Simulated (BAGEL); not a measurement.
# C2H4N2 (SMILES N=C=CN) at HF/6-31G(d) (density fitting with qzvpp-jkfit, spherical functions)

Aim: the electronic atomisation energy of C2H4N2 at HF/6-31G* (density fitting with qzvpp-jkfit, spherical functions), from 4 runs. 

The calculation is run with BAGEL 1.2.2.

15 further runs of the same task are left out: 15 set aside as unsound or not needed.

**1. The molecule**

C2H4N2 has 8 atoms, charge 0, and is taken as a singlet. SMILES: `N=C=CN`. The shape is that of a PBE0-D4/def2-TZVP optimisation. This is one conformer, not always the lowest.

Bond lengths: N1–C2 1.227 Å, C2–C3 1.309 Å, C3–N4 1.418 Å, N1–H5 1.022 Å, C3–H6 1.084 Å, N4–H7 1.013 Å, N4–H8 1.011 Å. Angles: N1–C2–C3 175.8°, C2–C3–N4 125.5°, C2–N1–H5 114.4°, C2–C3–H6 117.7°, N4–C3–H6 116.5°, C3–N4–H7 111.1°, C3–N4–H8 111.8°, H7–N4–H8 108.2°.

**2. A single-point energy at HF/6-31G(d) (density fitting with qzvpp-jkfit, spherical functions)**

The input, input.json:

```json
{ "bagel" : [

{
  "title" : "molecule",
  "basis" : "6-31gs.json",
  "df_basis" : "qzvpp-jkfit",
  "angstrom" : true,
  "geometry" : [
    { "atom" : "N", "xyz" : [   -0.901600,    1.847800,   -0.417500 ] },
    { "atom" : "C", "xyz" : [   -0.177400,    0.906900,   -0.109500 ] },
    { "atom" : "C", "xyz" : [    0.558300,   -0.092300,    0.307500 ] },
    { "atom" : "N", "xyz" : [    0.262900,   -1.466300,    0.121900 ] },
    { "atom" : "H", "xyz" : [   -0.790100,    2.167300,   -1.381900 ] },
    { "atom" : "H", "xyz" : [    1.522400,    0.139900,    0.745700 ] },
    { "atom" : "H", "xyz" : [    0.249700,   -1.959800,    1.006200 ] },
    { "atom" : "H", "xyz" : [   -0.632100,   -1.600600,   -0.328200 ] }
  ]
},
{ "title" : "hf" },
{ "title" : "print", "file" : "orbitals.molden", "orbitals" : true }

]}
```

The basis set 6-31G* is read from a file made from the Basis Set Exchange's data (not shown).

Started as:

```bash
$ BAGEL_NUM_THREADS=1 BAGEL input.json > input.out
```

The program printed:

```text
* using 1 threads per process

  ===============================================================
  ===============================================================

  *** Geometry ***

  { "atom" : "N", "xyz" : [     -1.703777,      3.491836,     -0.788961 ] },
  { "atom" : "C", "xyz" : [     -0.335237,      1.713793,     -0.206925 ] },
  { "atom" : "C", "xyz" : [      1.055034,     -0.174422,      0.581091 ] },
  { "atom" : "N", "xyz" : [      0.496809,     -2.770905,      0.230358 ] },
  { "atom" : "H", "xyz" : [     -1.493073,      4.095603,     -2.611413 ] },
  { "atom" : "H", "xyz" : [      2.876919,      0.264373,      1.409169 ] },
  { "atom" : "H", "xyz" : [      0.471865,     -3.703485,      1.901442 ] },
  { "atom" : "H", "xyz" : [     -1.194496,     -3.024696,     -0.620208 ] },

  Number of auxiliary basis functions:      376

  Since a DF basis is specified, we compute 2- and 3-index integrals:
    o Being stored without compression. Storage requirement is 0.012 GB

  Number of basis functions:       64
  Number of electrons      :       30

    * METHOD: MOLECULE                             0.15

  *** RHF ***

  === Nuclear Repulsion ===
   103.9613917424

      * DIIS with orbital gradients will be used.

  === RHF iteration (6-31gs.json) ===
      0       -186.70420396          0.02355416           0.03
      1       -186.83347848          0.01372683           0.03
      2       -186.88047359          0.00264008           0.03
      3       -186.88283652          0.00101393           0.04
      4       -186.88322793          0.00029489           0.03
      5       -186.88329651          0.00014811           0.03
      6       -186.88331569          0.00007132           0.03
      7       -186.88332029          0.00001464           0.03
      8       -186.88332038          0.00000723           0.03
      9       -186.88332040          0.00000316           0.03
     10       -186.88332041          0.00000151           0.03
     11       -186.88332041          0.00000074           0.03
     12       -186.88332041          0.00000038           0.03
     13       -186.88332041          0.00000020           0.03
     14       -186.88332041          0.00000006           0.03
     15       -186.88332041          0.00000003           0.03
     16       -186.88332041          0.00000001           0.03
     17       -186.88332041          0.00000001           0.03
    * SCF iteration converged.

    * Permanent dipole moment:
           (   -0.099220,     0.363270,     0.101803) a.u.

    * METHOD: HF                                   0.61

    * METHOD: PRINT                                0.02

  ===============================================================
```

Run time: 2.5 s. Hardware: 1 thread of AMD EPYC 7R13 (Zen 3), shared host; peak memory 0.08 GiB.

**3. The C atom**

The input, job.json:

```json
{ "bagel": [

{
  "title": "molecule",
  "basis": "6-31gs.json",
  "df_basis": "qzvpp-jkfit",
  "angstrom": true,
  "geometry": [
    { "atom": "C", "xyz": [       0.000000,       0.000000,       0.000000 ] }
  ]
},

{
  "title": "uhf",
  "nopen": 2
},

{
  "title": "print",
  "file": "orbitals.molden",
  "orbitals": true
}

]}
```

The basis set 6-31G* is read from a file made from the Basis Set Exchange's data (not shown).

Run the same way, it converges to -37.68057 Eh (log not shown).

**4. The H atom at the same level**

The input, input.json:

```json
{ "bagel": [

{
  "title": "molecule",
  "basis": "6-31gs.json",
  "df_basis": "qzvpp-jkfit",
  "angstrom": true,
  "geometry": [
    { "atom": "H", "xyz": [       0.000000,       0.000000,       0.000000 ] }
  ]
},

{
  "title": "uhf",
  "nopen": 1
},

{
  "title": "print",
  "file": "orbitals.molden",
  "orbitals": true
}

]}
```

The basis set 6-31G* is read from a file made from the Basis Set Exchange's data (not shown).

Started as:

```bash
$ BAGEL_NUM_THREADS=1 BAGEL input.json > input.out
```

The program printed:

```text
* using 1 threads per process

  ===============================================================
  ===============================================================

  *** Geometry ***

  { "atom" : "H", "xyz" : [      0.000000,      0.000000,      0.000000 ] },

  Number of auxiliary basis functions:       18

  Since a DF basis is specified, we compute 2- and 3-index integrals:
    o Being stored without compression. Storage requirement is 0.000 GB

  Number of basis functions:        2
  Number of electrons      :        1

    * METHOD: MOLECULE                             0.02

  *** Open-shell HF ***

  === Nuclear Repulsion ===
     0.0000000000

      * DIIS with orbital gradients will be used.

  === UHF iteration (6-31gs.json) ===
      0         -0.49072816          0.08996690           0.00
      1         -0.49744587          0.02923745           0.00
      2         -0.49815036          0.00947238           0.00
      3         -0.49823291          0.00000000           0.00
    * SCF iteration converged.

    * S^2 (UHF) is 0.7500

    * Permanent dipole moment:
           (    0.000000,     0.000000,     0.000000) a.u.

    * METHOD: UHF                                  0.02

    * METHOD: PRINT                                0.00

  ===============================================================
```

It took 1.5 s on 1 thread of AMD EPYC 7R13 (Zen 3), shared host; peak memory 0.08 GiB.

**5. The N atom**

The input, hf.json:

```json
{ "bagel" : [

{
  "title" : "molecule",
  "basis" : "6-31gs.json",
  "df_basis" : "qzvpp-jkfit",
  "angstrom" : true,
  "geometry" : [
    { "atom" : "N", "xyz" : [       0.000000,       0.000000,       0.000000 ] }
  ]
},

{ "title" : "uhf", "nopen" : 3 },

{ "title" : "print", "file" : "orbitals.molden", "orbitals" : true }

]}
```

The basis set 6-31G* is read from a file made from the Basis Set Exchange's data (not shown).

Run the same way, it converges to -54.38500 Eh (log not shown).

**6. Summary of results**

At HF/6-31G* (density fitting with qzvpp-jkfit, spherical functions):

| quantity | value |
| --- | --- |
| molecule: total energy | -186.88332 Eh |
| molecule: dipole moment | 0.99 D |
| molecule: HOMO energy | -8.44 eV |
| molecule: LUMO energy | 4.25 eV |
| molecule: HOMO–LUMO gap | 12.69 eV |
| C atom: total energy | -37.68057 Eh |
| C atom: dipole moment | 0.00 D |
| C atom: ⟨S²⟩ | 2.005 |
| H atom: total energy | -0.49823 Eh |
| H atom: dipole moment | 0.00 D |
| H atom: ⟨S²⟩ | 0.750 |
| N atom: total energy | -54.38500 Eh |
| N atom: dipole moment | 0.00 D |
| N atom: ⟨S²⟩ | 3.755 |
| electronic atomisation energy | 20.660 eV |

Taking the molecule apart into free atoms costs 20.66 eV (476 kcal/mol), before zero-point energy and without spin-orbit coupling. Hartree–Fock lacks the correlation of the bonding pairs, which as a rule makes this value much too low; in minimal bases other errors can mask that.
